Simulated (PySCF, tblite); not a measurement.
# C₅H₁₁BBrF: geometry, infrared bands and NMR shifts

What infrared bands and NMR shifts should C₅H₁₁BBrF (`CC(C)(BBr)CCF`) show?

Programs: tblite 0.8.0 and PySCF 2.14.0, with density-fitted response routines of our own. Each step states its level of theory. These are calculated values for one molecule in the gas phase, unless marked as measured. Atoms are numbered from 0 throughout.

**1. Starting geometry**

19 atoms, charge 0, multiplicity 1; geometry from: force field or distance geometry start.

Bonds of the start (Å): C0–C1 1.53, C1–C2 1.49, C1–B3 1.59, B3–Br4 1.99, C1–C5 1.50, C5–C6 1.50, C6–F7 1.41, C0–H8 1.12, C0–H9 1.11, C0–H10 1.10, C2–H11 1.10, C2–H12 1.14, C2–H13 1.10, B3–H14 1.17, C5–H15 1.11, C5–H16 1.11, C6–H17 1.13, C6–H18 1.09.

**2. Optimising the geometry with GFN2-xTB**

The job: settings as JSON, then the geometry in Å.

```
{"job": {"kind": "relax", "xc": "GFN2-xTB", "basis": "xTB"}, "charge": 0, "multiplicity": 1}
C     -1.610100    -0.817000    -0.674800
C     -0.523500     0.062900    -0.064200
C     -0.811300     0.515500     1.327100
B     -0.419600     1.337300    -1.010000
Br     0.742800     2.870000    -0.512000
C      0.718200    -0.768900    -0.209700
C      1.989100    -0.171800     0.308700
F      3.002100    -1.114600     0.064200
H     -1.434000    -1.837200    -0.259500
H     -1.381100    -0.877300    -1.761900
H     -2.616200    -0.423600    -0.479000
H     -1.266400    -0.225200     2.007300
H     -1.489500     1.426600     1.261000
H      0.104600     0.898100     1.811000
H     -0.707200     1.188500    -2.134400
H      0.889700    -0.980600    -1.283000
H      0.540500    -1.725200     0.320700
H      1.980900    -0.112900     1.439200
H      2.281300     0.764500    -0.158100
```

On the command line:

```console
$ OMP_NUM_THREADS=1 python probes_run.py task.json out
```

This one command runs all jobs of the session in turn.

Output:

```text
step      E/eV     max force
  0    -717.63522    2.254
  1    -717.91217    1.453
  2    -718.04175    0.732
  3    -718.10240    0.700
  4    -718.15811    0.675
  5    -718.19399    0.483
  6    -718.21705    0.332
  7    -718.23651    0.426
  8    -718.25144    0.437
  9    -718.26499    0.301
 10    -718.27808    0.265
 11    -718.28976    0.240
 12    -718.29990    0.292
 13    -718.30965    0.275
 14    -718.31853    0.210
 15    -718.32605    0.217
 16    -718.33224    0.230
 17    -718.33712    0.176
 18    -718.34068    0.139
 19    -718.34310    0.116
 20    -718.34492    0.084
 21    -718.34674    0.098
 22    -718.34899    0.135
 23    -718.35201    0.147
 24    -718.35636    0.166
 25    -718.36250    0.195
 26    -718.36939    0.167
 27    -718.37489    0.177
 28    -718.37905    0.149
 29    -718.38250    0.146
 30    -718.38594    0.156
 31    -718.38943    0.150
 32    -718.39221    0.137
 33    -718.39400    0.112
 34    -718.39528    0.129
 35    -718.39657    0.113
 36    -718.39836    0.087
 37    -718.39965    0.076
 38    -718.40090    0.075
 39    -718.40196    0.073
 40    -718.40295    0.075
 41    -718.40388    0.076
 42    -718.40469    0.068
 43    -718.40526    0.044
 44    -718.40567    0.041
 45    -718.40606    0.044
 46    -718.40651    0.054
 47    -718.40697    0.044
 48    -718.40734    0.037
 49    -718.40762    0.034
 50    -718.40790    0.040
 51    -718.40823    0.043
 52    -718.40858    0.043
 53    -718.40890    0.045
 54    -718.40918    0.043
 55    -718.40945    0.048
 56    -718.40972    0.038
 57    -718.40993    0.031
 58    -718.41009    0.033
 59    -718.41028    0.035
 60    -718.41052    0.043
 61    -718.41078    0.040
 62    -718.41103    0.036
 63    -718.41130    0.040
 64    -718.41167    0.054
 65    -718.41218    0.063
 66    -718.41274    0.077
 67    -718.41325    0.075
 68    -718.41372    0.065
 69    -718.41427    0.090
 70    -718.41491    0.081
 71    -718.41580    0.067
 72    -718.41619    0.063
 73    -718.41682    0.058
 74    -718.41739    0.054
 75    -718.41794    0.048
 76    -718.41834    0.064
 77    -718.41878    0.065
 78    -718.41945    0.060
 79    -718.42034    0.054
 80    -718.42088    0.059
 81    -718.42123    0.063
 82    -718.42146    0.058
 83    -718.42175    0.051
 84    -718.42229    0.051
 85    -718.42266    0.047
 86    -718.42292    0.028
 87    -718.42302    0.030
 88    -718.42313    0.024
 89    -718.42329    0.029
 90    -718.42345    0.038
 91    -718.42361    0.034
 92    -718.42379    0.031
 93    -718.42400    0.035
 94    -718.42423    0.042
 95    -718.42443    0.042
 96    -718.42455    0.032
 97    -718.42465    0.025
 98    -718.42473    0.019
 99    -718.42482    0.017
100    -718.42487    0.016
101    -718.42491    0.012
102    -718.42492    0.008
```

Relaxation path: (not every step is listed)

| step | energy from step 0 (eV) | largest force (eV/Å) |
| --- | --- | --- |
| 0 | 0.0000 | 2.2544 |
| 1 | -0.2769 | 1.4534 |
| 2 | -0.4065 | 0.7316 |
| 3 | -0.4672 | 0.6998 |
| 4 | -0.5229 | 0.6748 |
| 5 | -0.5588 | 0.4831 |
| 6 | -0.5818 | 0.3323 |
| 7 | -0.6013 | 0.4260 |
| 8 | -0.6162 | 0.4369 |
| 16 | -0.6970 | 0.2305 |
| 24 | -0.7211 | 0.1664 |
| 32 | -0.7570 | 0.1374 |
| 40 | -0.7677 | 0.0754 |
| 48 | -0.7721 | 0.0370 |
| 56 | -0.7745 | 0.0383 |
| 64 | -0.7764 | 0.0544 |
| 72 | -0.7810 | 0.0627 |
| 80 | -0.7857 | 0.0585 |
| 88 | -0.7879 | 0.0238 |
| 96 | -0.7893 | 0.0324 |
| 97 | -0.7894 | 0.0254 |
| 98 | -0.7895 | 0.0192 |
| 99 | -0.7896 | 0.0168 |
| 100 | -0.7897 | 0.0160 |
| 101 | -0.7897 | 0.0124 |
| 102 | -0.7897 | 0.0081 |

Close pairs (by a distance rule), those that changed most:

| bond | before (Å) | after (Å) | change (Å) |
| --- | --- | --- | --- |
| B3–Br4 | 1.987 | 1.856 | -0.131 |
| C2–H12 | 1.138 | 1.088 | -0.049 |
| C1–C2 | 1.491 | 1.536 | +0.044 |
| C1–C5 | 1.502 | 1.544 | +0.042 |
| C6–H17 | 1.132 | 1.094 | -0.038 |
| C6–F7 | 1.405 | 1.374 | -0.031 |
| C0–H8 | 1.115 | 1.088 | -0.027 |
| C5–C6 | 1.497 | 1.523 | +0.026 |

The final coordinates are the input of the step that follows.

**3. Harmonic vibrations with GFN2-xTB**

The job: settings as JSON, then the geometry in Å.

```
{"job": {"kind": "ir", "xc": "GFN2-xTB", "basis": "xTB"}, "charge": 0, "multiplicity": 1}
C     -1.676153    -0.638105    -0.676142
C     -0.438366     0.092747    -0.104910
C     -0.740549     0.449638     1.357693
B     -0.169103     1.347296    -1.050451
Br    -0.452968     3.090034    -0.478112
C      0.747731    -0.893809    -0.168430
C      2.067053    -0.256925     0.248388
F      3.097227    -1.142869     0.045302
H     -1.881803    -1.531264    -0.089638
H     -1.514170    -0.934483    -1.710150
H     -2.554041     0.004324    -0.637665
H     -0.877518    -0.453619     1.949516
H     -1.654190     1.037321     1.425334
H      0.062541     1.033611     1.801871
H      0.177215     1.188506    -2.159502
H      0.861425    -1.260773    -1.191084
H      0.551745    -1.754294     0.475548
H      2.089523     0.002334     1.311114
H      2.294599     0.629577    -0.356144
```

Output:

```text
mode    cm-1     km/mol
  1      11.6      2.62
  2      68.1      7.90
  3     103.6      1.56
  4     157.4      1.67
  5     168.3      0.73
  6     219.2      0.29
  7     251.5      2.60
  8     268.0      1.60
  9     282.6      6.45
 10     323.6      2.84
 11     385.8      2.72
 12     446.7      1.14
 13     495.4      6.27
 14     691.4     96.28
 15     697.6     31.52
 16     802.6      3.14
 17     816.7      6.76
 18     928.8     42.98
 19     962.7      3.44
 20     970.4      2.85
 21    1008.5     14.28
 22    1026.2     19.03
 23    1037.4     58.95
 24    1075.3    134.92
 25    1088.9     41.56
 26    1157.6      7.66
 27    1179.9      5.15
 28    1216.2      5.66
 29    1244.3      3.14
 30    1278.7      0.55
 31    1289.9      5.40
 32    1349.7      8.51
 33    1408.3      4.28
 34    1428.2      5.35
 35    1454.6      0.62
 36    1484.5      0.87
 37    1497.2      1.18
 38    1499.7      2.52
 39    1509.7     10.81
 40    1513.2     13.65
 41    2630.8     71.92
 42    2921.7     45.30
 43    2955.3     16.57
 44    2973.9     35.81
 45    2986.8     26.48
 46    3019.3     10.64
 47    3022.5     41.37
 48    3024.1     50.86
 49    3030.7     45.00
 50    3034.7     17.47
 51    3040.4     31.30
```

The strongest bands and the atoms that carry them (share of the mass-weighted mode):

| cm⁻¹ | km/mol | atoms |
| --- | --- | --- |
| 691 | 96.3 | H14 44 %, B3 42 % |
| 929 | 43.0 | C1 16 %, H10 11 %, C0 11 % |
| 1037 | 59.0 | C6 40 %, F7 27 % |
| 1075 | 134.9 | H14 45 %, B3 14 %, C6 13 %, C5 11 % |
| 2631 | 71.9 | H14 92 % |
| 2922 | 45.3 | H18 90 % |
| 3024 | 50.9 | H11 30 %, H12 27 %, H8 21 % |
| 3031 | 45.0 | H12 36 %, H13 27 %, H10 11 % |

**4. Nuclear shieldings: PBE0/pcSseg-1**

The job, as its differences from that of step 3:

```diff
@@ -1,2 +1,2 @@
-{"job": {"kind": "ir", "xc": "GFN2-xTB", "basis": "xTB"}, "charge": 0, "multiplicity": 1}
+{"job": {"kind": "nmr", "xc": "PBE0", "basis": "pcSseg-1"}, "charge": 0, "multiplicity": 1}
 C     -1.676153    -0.638105    -0.676142
```

Level: GIAO PBE0/pcSseg-1 NMR shielding, non-relativistic, gas phase.

Output:

```text
coarse grid: 70904 points
cycle   1  E = -2894.9762545467  dE = -4.707e-01  |g| = 8.684e-01  |ddm| = 3.794e+00
cycle   2  E = -2894.9536052174  dE =  2.265e-02  |g| = 7.735e-01  |ddm| = 9.707e-01
cycle   3  E = -2895.0384057273  dE = -8.480e-02  |g| = 1.905e-01  |ddm| = 6.634e-01
cycle   4  E = -2895.0440045314  dE = -5.599e-03  |g| = 3.966e-02  |ddm| = 1.370e-01
cycle   5  E = -2895.0442242366  dE = -2.197e-04  |g| = 9.469e-03  |ddm| = 3.234e-02
cycle   6  E = -2895.0442448159  dE = -2.058e-05  |g| = 2.067e-03  |ddm| = 1.071e-02
cycle   7  E = -2895.0442456617  dE = -8.458e-07  |g| = 8.082e-04  |ddm| = 2.770e-03
final grid: 151024 points
cycle   8  E = -2895.0443405272  dE =  4.191e-08  |g| = 1.071e-03  |ddm| = 2.833e-03
cycle   9  E = -2895.0443402565  dE =  2.707e-07  |g| = 1.493e-03  |ddm| = 2.518e-03
cycle  10  E = -2895.0443408073  dE = -5.509e-07  |g| = 9.738e-05  |ddm| = 1.518e-03
cycle  11  E = -2895.0443408093  dE = -1.958e-09  |g| = 8.049e-06  |ddm| = 9.188e-05
cycle  12  E = -2895.0443408093  dE = -7.276e-12  |g| = 5.521e-06  |ddm| = 1.470e-05
converged SCF energy = -2895.0443408093

GIAO shielding tensors (ppm)
atom      isotropic    diamagn.    paramagn.     s11        s22        s33       span
  0 C      160.562     247.201     -86.639    138.286    155.517    187.883     49.597
  1 C      151.077     248.479     -97.402    130.417    155.292    167.522     37.106
  2 C      159.710     248.416     -88.706    141.576    159.337    178.217     36.641
  3 B       15.591     192.451    -176.860    -52.001     -4.349    103.122    155.123
  4 Br    2040.212    3124.849   -1084.637   1312.423   1950.894   2857.320   1544.897
  5 C      138.781     248.370    -109.588    117.113    129.815    169.416     52.303
  6 C      100.625     245.034    -144.409     60.313     81.321    160.240     99.927
  7 F      411.267     468.832     -57.566    373.166    409.117    451.516     78.349
  8 H       30.558      30.724      -0.165     27.201     28.075     36.400      9.199
  9 H       30.518      30.601      -0.083     26.258     27.970     37.326     11.068
 10 H       31.045      30.313       0.732     26.192     29.451     37.493     11.301
 11 H       31.016      31.742      -0.726     27.077     29.043     36.928      9.851
 12 H       30.282      31.752      -1.470     25.814     29.796     35.235      9.420
 13 H       30.322      32.019      -1.698     27.313     28.495     35.158      7.845
 14 H       23.965      30.057      -6.092     20.594     24.060     27.241      6.647
 15 H       29.355      32.080      -2.725     25.623     28.898     33.544      7.921
 16 H       29.909      32.124      -2.215     26.963     28.981     33.784      6.820
 17 H       26.939      30.045      -3.106     21.512     28.126     31.179      9.667
 18 H       27.581      29.584      -2.003     21.817     28.606     32.319     10.502
```

It took 50 s on 1 thread of Arm Neoverse V1, shared host; peak memory 1 GiB.

Shifts follow as δ = σ(reference) − σ, with reference shieldings (ppm) from runs at the same level and on the same kind of geometry: ¹H TMS 31.72, ¹³C TMS 186.9, ¹⁹F CFCl3 170.9, ¹¹B BF3·OEt2 100.1, ⁷⁹Br HBr 2622. The references are single molecules in the gas phase, so shifts against H2O, NH3, PH3, H3PO4 or CFCl3 are not on the usual liquid scales and can be off by tens of ppm. Atoms listed in one row are averaged.

| atoms | environment | σ (ppm) | δ (ppm) | δ scaled to CDCl3 |
| --- | --- | --- | --- | --- |
| C6 | sp3 CH2 bonded to F | 100.6 | 86.3 | 82.3 |
| C5 | sp3 CH2 | 138.8 | 48.1 | 45.1 |
| C1 | fully substituted sp3 carbon bonded to B | 151.1 | 35.8 | 33.1 |
| C0, C2 | methyl carbon | 160.1 | 26.8 | 24.2 |
| H14 | hydrogen on a boron bonded to C, Br | 23.96 | 7.75 | – |
| H17, H18 | hydrogen on an sp3 CH2 bonded to F | 27.26 | 4.46 | 4.31 |
| H15, H16 | hydrogen on an sp3 CH2 | 29.63 | 2.08 | 2.07 |
| H8, H9, H10, H11, H12, H13 | hydrogen on a methyl carbon | 30.62 | 1.09 | 1.14 |
| B3 | boron bonded to C, Br, H | 15.6 | 84.5 | – |
| Br4 | bromine bonded to B | 2040 | 582 | – |
| F7 | fluorine on an sp3 carbon | 411.3 | -240.3 | – |

The scaled column applies a straight-line fit of computed shieldings to shifts measured in CDCl3, with any fitted terms for Cl, Br or S neighbours, and one for carbons that bear F (root-mean-square error 0.16 ppm for H, 1.9 ppm for C).

Charges from the same density, by scheme (e):

| atoms | Mulliken | IAO | Hirshfeld | ESP fit |
| --- | --- | --- | --- | --- |
| C0, C2 | -0.16 | -0.41 | -0.12 | -0.47 |
| C1 | -0.73 | -0.09 | -0.05 | 0.54 |
| B3 | 0.35 | 0.01 | 0.13 | -0.12 |
| Br4 | -0.19 | 0.03 | -0.01 | -0.05 |
| C5 | -0.18 | -0.26 | -0.07 | -0.15 |
| C6 | 0.20 | 0.05 | 0.03 | 0.14 |
| F7 | -0.34 | -0.33 | -0.13 | -0.26 |

Mayer bond orders: C0–C1 1.02, C1–C2 1.02, C1–B3 0.90, B3–Br4 1.20, C1–C5 0.98, C5–C6 1.05, C6–F7 0.88.

**5. Outcome**

```
                                                               quantity                       value
                              strongest single infrared mode (GFN2-xTB)       1075 cm⁻¹, 135 km/mol
                                           zero-point energy (GFN2-xTB)               96.4 kcal/mol
¹³C shifts against TMS (PBE0/pcSseg-1, means over atoms taken as alike)  86.3, 48.1, 35.8, 26.8 ppm
 ¹H shifts against TMS (PBE0/pcSseg-1, means over atoms taken as alike)  7.75, 4.46, 2.08, 1.09 ppm
                            ¹¹B shifts against BF3·OEt2 (PBE0/pcSseg-1)                    84.5 ppm
                                ⁷⁹Br shifts against HBr (PBE0/pcSseg-1)                     582 ppm
                               ¹⁹F shifts against CFCl3 (PBE0/pcSseg-1)                  -240.3 ppm
```

In words: Over 102 steps the energy fell by 0.790 eV; of the close pairs, B3–Br4 changed most, 1.987 to 1.856 Å. All 51 modes are real, so the xTB geometry is a minimum. The strongest single mode, at 1075 cm⁻¹, has its largest shares on H14, B3, C6 and C5 (the list is cut at 4 atoms). Unscaled tight-binding wavenumbers are off by several per cent, some by more. Its intensities can rank the bands wrongly. The most deshielded carbon is C6 (sp3 CH2 bonded to F), at 86.3 ppm: pulled downfield by the heteroatom. At PBE0/pcSseg-1: The largest span, 1545 ppm, is at Br4, where the paramagnetic term is -1085 ppm. Spin-orbit coupling is left out, which matters for shieldings and couplings at and beside the heavy atoms.
